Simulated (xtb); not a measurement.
# [Ag2I2]+ ((AgI)2 ring): levels of theory compared

Wanted: a comparison of 3 runs (GFN0-xTB, GFN1-xTB, GFN2-xTB) of [Ag2I2]+ ((AgI)2 ring). 

Program for the calculation: xtb 6.7.1.

5 further runs of the same task are left out: 5 set aside as unsound or not needed.

## Step 1: Starting point

[Ag2I2]+: 4 atoms, total charge +1, spin state doublet. The shape comes from GFN2-xTB, which is rough for such elements, and wasn't checked as a minimum. That shape belongs to the parent species and isn't relaxed for this state.

Bond lengths: Ag1–I2 2.802 Å, Ag1–Ag3 2.862 Å, I2–Ag3 2.804 Å, Ag1–I4 2.803 Å, Ag3–I4 2.801 Å. Angles: Ag1–I2–Ag3 61.4°, I2–Ag1–Ag3 59.3°, I2–Ag1–I4 118.6°, Ag3–Ag1–I4 59.3°, Ag1–Ag3–I2 59.3°, Ag1–Ag3–I4 59.3°, I2–Ag3–I4 118.6°, Ag1–I4–Ag3 61.4°.

## Step 2: Energy and gradient at GFN0-xTB (run 1)

Input file xcontrol:

```
$chrg 1
$spin 1
$end
```

Input file geom.xyz:

```xyz
4

Ag    -1.30578000     0.03926000    -0.58398000
I     -0.98492000    -0.29677000     2.17898000
Ag     1.30603000    -0.03536000     0.58405000
I      0.98468000     0.29287000    -2.17906000
```

Started as:

```console
$ xtb geom.xyz --gfn 0 -I xcontrol --grad > run.log 2> xtb.err
```

Log:

```text
* xtb version 6.7.1
[...]
          :  # basis functions                  40          :
[...]
          :  # electrons                        35          :
[...]
 Zeroth order Hamiltonian       ...        0 min,  0.001 sec ( 13.869%)
[...]
         ::                     SUMMARY                     ::
         :::::::::::::::::::::::::::::::::::::::::::::::::::::
         :: total energy             -13.975710871186 Eh    ::
         :: gradient norm              0.012423791240 Eh/a0 ::
         :: HOMO-LUMO gap              3.856671308586 eV    ::
         ::.................................................::
         :: H0 energy                -15.498125497050 Eh    ::
         :: repulsion energy           0.014239969661 Eh    ::
         :: electrostat energy         1.509606021340 Eh    ::
         :: -> Gsolv                   0.000000000000 Eh    ::
         ::    -> Gsasa                0.000000000000 Eh    ::
         ::    -> Gshift               0.000000000000 Eh    ::
         :: dispersion energy         -0.001431365137 Eh    ::
         :: short-range corr.          0.000000000000 Eh    ::
         :: add. restraining           0.000000000000 Eh    ::
         :: total charge               1.000000000000 e     ::
         :::::::::::::::::::::::::::::::::::::::::::::::::::::
[...]
        18        1.1534           -0.3903022             -10.6207 (HOMO)
        19                         -0.2485722              -6.7640 (LUMO)
[...]
          | TOTAL ENERGY              -13.975710871186 Eh   |
          | GRADIENT NORM               0.012423791240 Eh/α |
          | HOMO-LUMO GAP               3.856671308586 eV   |
           -------------------------------------------------
[...]
```

Standard error:

```text
normal termination of xtb
```

Wall time 0.047 s (1 thread of Intel Xeon Platinum 8259CL at 2.50GHz (Skylake/Cascade Lake), shared host).

## Step 3: Energy and gradient at GFN1-xTB (run 2)

Input file struc.xyz:

```xyz
4

Ag    -1.30578000     0.03926000    -0.58398000
I     -0.98492000    -0.29677000     2.17898000
Ag     1.30603000    -0.03536000     0.58405000
I      0.98468000     0.29287000    -2.17906000
```

Started as:

```console
$ xtb struc.xyz -c 1 --uhf 1 --grad --gfn 1 > xtb.out
```

Log:

```text
* xtb version 6.7.1
[...]
          :  # basis functions                  40          :
[...]
          :  # electrons                        35          :
[...]
          :  Hamiltonian                  GFN1-xTB          :
[...]
          :  net charge                          1          :
          :  unpaired electrons                  1          :
[...]
   *** convergence criteria satisfied after 9 iterations ***
[...]
         ::                     SUMMARY                     ::
         :::::::::::::::::::::::::::::::::::::::::::::::::::::
         :: total energy             -15.167241019329 Eh    ::
         :: gradient norm              0.028728626993 Eh/a0 ::
         :: HOMO-LUMO gap              3.101641052301 eV    ::
         ::.................................................::
         :: SCC energy               -15.173538203752 Eh    ::
         :: -> electrostatic           0.182414375828 Eh    ::
         :: repulsion energy           0.009121077523 Eh    ::
         :: dispersion energy         -0.002823893100 Eh    ::
         :: halogen bond corr.         0.000000000000 Eh    ::
         :: add. restraining           0.000000000000 Eh    ::
         :: total charge               1.000000000070 e     ::
         :::::::::::::::::::::::::::::::::::::::::::::::::::::
[...]
        18        1.1577           -0.6138126             -16.7027 (HOMO)
        19                         -0.4998294             -13.6011 (LUMO)
[...]
          | TOTAL ENERGY              -15.167241019329 Eh   |
          | GRADIENT NORM               0.028728626993 Eh/α |
          | HOMO-LUMO GAP               3.101641052301 eV   |
           -------------------------------------------------
[...]
```

Standard error:

```text
normal termination of xtb
```

It took 0.043 s on 1 thread of Intel Xeon Platinum 8259CL at 2.50GHz (Skylake/Cascade Lake), shared host.

## Step 4: Energy and forces at GFN2-xTB (run 3)

Input file .CHRG:

```
1
```

Input file .UHF:

```
1
```

Input file coord:

```
$coord
     -2.467566579014      0.074190647653     -1.103562262259  ag
     -1.861229054666     -0.560814022005      4.117675431037  i
      2.468039010545     -0.066820715767      1.103694543088  ag
      1.860775520397      0.553444090119     -4.117826609127  i
$end
```

Started as:

```console
$ xtb coord --gfn2 --grad -P 1 | tee xtb.out
```

Log:

```text
* xtb version 6.7.1
[...]
          :  # basis functions                  40          :
[...]
          :  # electrons                        35          :
[...]
          :  Hamiltonian                  GFN2-xTB          :
[...]
          :  net charge                          1          :
          :  unpaired electrons                  1          :
[...]
   *** convergence criteria satisfied after 19 iterations ***
[...]
         ::                     SUMMARY                     ::
         :::::::::::::::::::::::::::::::::::::::::::::::::::::
         :: total energy             -15.073634353330 Eh    ::
         :: gradient norm              0.015891041433 Eh/a0 ::
         :: HOMO-LUMO gap              4.338023810535 eV    ::
         ::.................................................::
         :: SCC energy               -15.087596607937 Eh    ::
         :: -> isotropic ES            0.127742196710 Eh    ::
         :: -> anisotropic ES          0.001428081452 Eh    ::
         :: -> anisotropic XC         -0.011951822262 Eh    ::
         :: -> dispersion             -0.005945769621 Eh    ::
         :: repulsion energy           0.013962254607 Eh    ::
         :: add. restraining           0.000000000000 Eh    ::
         :: total charge               1.000000000000 e     ::
         :::::::::::::::::::::::::::::::::::::::::::::::::::::
[...]
        18        1.1064           -0.6144110             -16.7190 (HOMO)
        19                         -0.4549915             -12.3809 (LUMO)
[...]
          | TOTAL ENERGY              -15.073634353330 Eh   |
          | GRADIENT NORM               0.015891041433 Eh/α |
          | HOMO-LUMO GAP               4.338023810535 eV   |
           -------------------------------------------------
[...]
```

Standard error:

```text
normal termination of xtb
```

It took 0.051 s on 1 thread of Intel Xeon Platinum 8259CL at 2.50GHz (Skylake/Cascade Lake), shared host.

## Step 5: Overview of the runs

```
run     level  energy (Eh)  HOMO energy (eV)  LUMO energy (eV)  dispersion energy (kJ/mol)  wall time
  1  GFN0-xTB   -13.975711            -10.62             -6.76                       -3.76    0.047 s
  2  GFN1-xTB   -15.167241            -16.70            -13.60                       -7.41    0.043 s
  3  GFN2-xTB   -15.073634            -16.72            -12.38                      -15.61    0.051 s
```

## Step 6: Outcome

```
                             quantity          value
                  run 3: total energy   -15.07363 Eh
   run 3: HOMO energy (partly filled)      -16.72 eV
                   run 3: LUMO energy      -12.38 eV
             run 3: dispersion energy  -15.61 kJ/mol
      run 3: largest force on an atom     0.432 eV/Å
run 3: mean polarisability (D4 model)    130.7 bohr³
```

In words: Force-field and semi-empirical energies have zeros of their own, so their totals don't compare. All runs together took 0.14 s, the longest 0.051 s.
